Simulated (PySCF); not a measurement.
# C2H8BO− (SMILES [BH3-]OCC): HF/ma-def2-SVP

Aim: the vertical singlet–triplet gap of C2H8BO− at HF/ma-def2-SVP, from 2 runs. Input form: a Python script.

Program for the calculation: PySCF 2.14.0.

### Step 1. The molecule

C2H8BO−: 12 atoms, total charge -1, spin state singlet. As SMILES, `[BH3-]OCC`. The shape is that of a GFN2-xTB optimisation. This is one conformer, not always the lowest.

Bond lengths: B1–O2 1.518 Å, O2–C3 1.365 Å, C3–C4 1.536 Å, B1–H5 1.235 Å, B1–H6 1.236 Å, B1–H7 1.211 Å, C3–H8 1.115 Å, C3–H9 1.115 Å, C4–H10 1.088 Å, C4–H11 1.091 Å, C4–H12 1.088 Å. Some angles: B1–O2–C3 113.1°, O2–C3–C4 111.0°, O2–B1–H5 110.0°, O2–B1–H6 110.0°, O2–B1–H7 106.7°, O2–C3–H8 111.6°, O2–C3–H9 111.6°, C4–C3–H8 108.5°, C4–C3–H9 108.4°, C3–C4–H10 109.8°.

### Step 2. A single-point energy at HF/ma-def2-SVP

input.py

```python
from pyscf import gto, scf

system = gto.M(
    atom=[
    ('B', (-1.114600, 1.597930, 0.075910)),
    ('O', (0.173860, 0.819410, -0.119980)),
    ('C', (0.017250, -0.526830, 0.042750)),
    ('C', (1.350570, -1.263330, -0.153760)),
    ('H', (-1.964730, 1.220970, -0.737060)),
    ('H', (-1.551290, 1.412290, 1.216780)),
    ('H', (-0.845500, 2.766540, -0.095750)),
    ('H', (-0.725310, -0.943180, -0.677140)),
    ('H', (-0.375430, -0.774380, 1.056810)),
    ('H', (1.736260, -1.066340, -1.152360)),
    ('H', (1.219590, -2.339260, -0.026420)),
    ('H', (2.079340, -0.903810, 0.570210)),
],
    charge=-1,
    spin=0,
    verbose=3,
    max_memory=1860,
    basis='ma-def2-svp',
)

mf = scf.RHF(system)
mf.conv_tol = 1e-10
mf.kernel()
if not mf.converged:
    mf = mf.newton().run(mf.mo_coeff, mf.mo_occ)

etot = mf.e_tot
print('E = %.10f Eh' % etot)
```

On the command line:

```sh
OMP_NUM_THREADS=1 python input.py
```

Log:

```text
converged SCF energy = -179.796744748682
E = -179.7967447487 Eh
```

Run time: 1.9 s. Hardware: 1 thread of Arm Neoverse V1, shared host; peak memory 0.16 GiB.

### Step 3. The triplet

calc.py

```python
from pyscf import gto

mol = gto.M(
    atom='''
B     -2.106289     3.019650     0.143449
O      0.328548     1.548460    -0.226729
C      0.032598    -0.995564     0.080786
C      2.552207    -2.387348    -0.290564
H     -3.712802     2.307299    -1.392842
H     -2.931513     2.668841     2.299381
H     -1.597763     5.228003    -0.180941
H     -1.370637    -1.782352    -1.279609
H     -0.709460    -1.463366     1.997081
H      3.281056    -2.015091    -2.177645
H      2.304691    -4.420561    -0.049927
H      3.929383    -1.707953     1.077541
''',
    spin=2,
    verbose=3,
    basis='ma-def2-svp',
    max_memory=1860,
    unit='bohr',
    charge=-1,
)

calc0 = mol.UHF()
calc0.conv_tol = 1e-10
calc0.kernel()
if not calc0.converged:
    calc0 = calc0.newton().run(calc0.mo_coeff, calc0.mo_occ)

energy = calc0.e_tot
print('Final energy', energy)
```

On the command line:

```sh
OMP_NUM_THREADS=1 python calc.py
```

Log:

```text
WARN: HOMO 0.0502133906047959 >= LUMO -0.307178215138544

WARN: HOMO 0.0611943261836081 >= LUMO 0.038118846774633

WARN: HOMO 0.0611203456598792 >= LUMO 0.0384583828280212

converged SCF energy = -179.644651199117  <S^2> = 2.0152312  2S+1 = 3.010137
Final energy -179.6446511991166
```

Run time: 3.6 s. Hardware: 1 thread of Arm Neoverse V1, shared host; peak memory 0.18 GiB.

### Step 4. What came out

At HF/ma-def2-SVP:

| quantity | value |
| --- | --- |
| singlet: total energy | -179.79674 Eh |
| singlet: HOMO energy | -4.67 eV |
| singlet: LUMO energy | 5.02 eV |
| singlet: HOMO–LUMO gap (to an unbound level, set by the basis) | 9.69 eV |
| triplet: total energy | -179.64465 Eh |
| triplet: HOMO energy (highest over α and β) | 1.48 eV |
| triplet: LUMO energy (lowest over α and β) | 3.56 eV |
| triplet: ⟨S²⟩ | 2.015 |
| vertical energy of the triplet above the singlet | 4.139 eV |

In words: At this shape the triplet lies 4.14 eV (399 kJ/mol) above the singlet. For an anion a state so high probably lies above electron detachment. Mulliken charges (singlet) run from -0.50 on C4 to +0.17 on H10. The HOMO (triplet) lies at positive energy, 1.48 eV: the electron is unbound at this level or held by a compact basis; values depend on the basis.
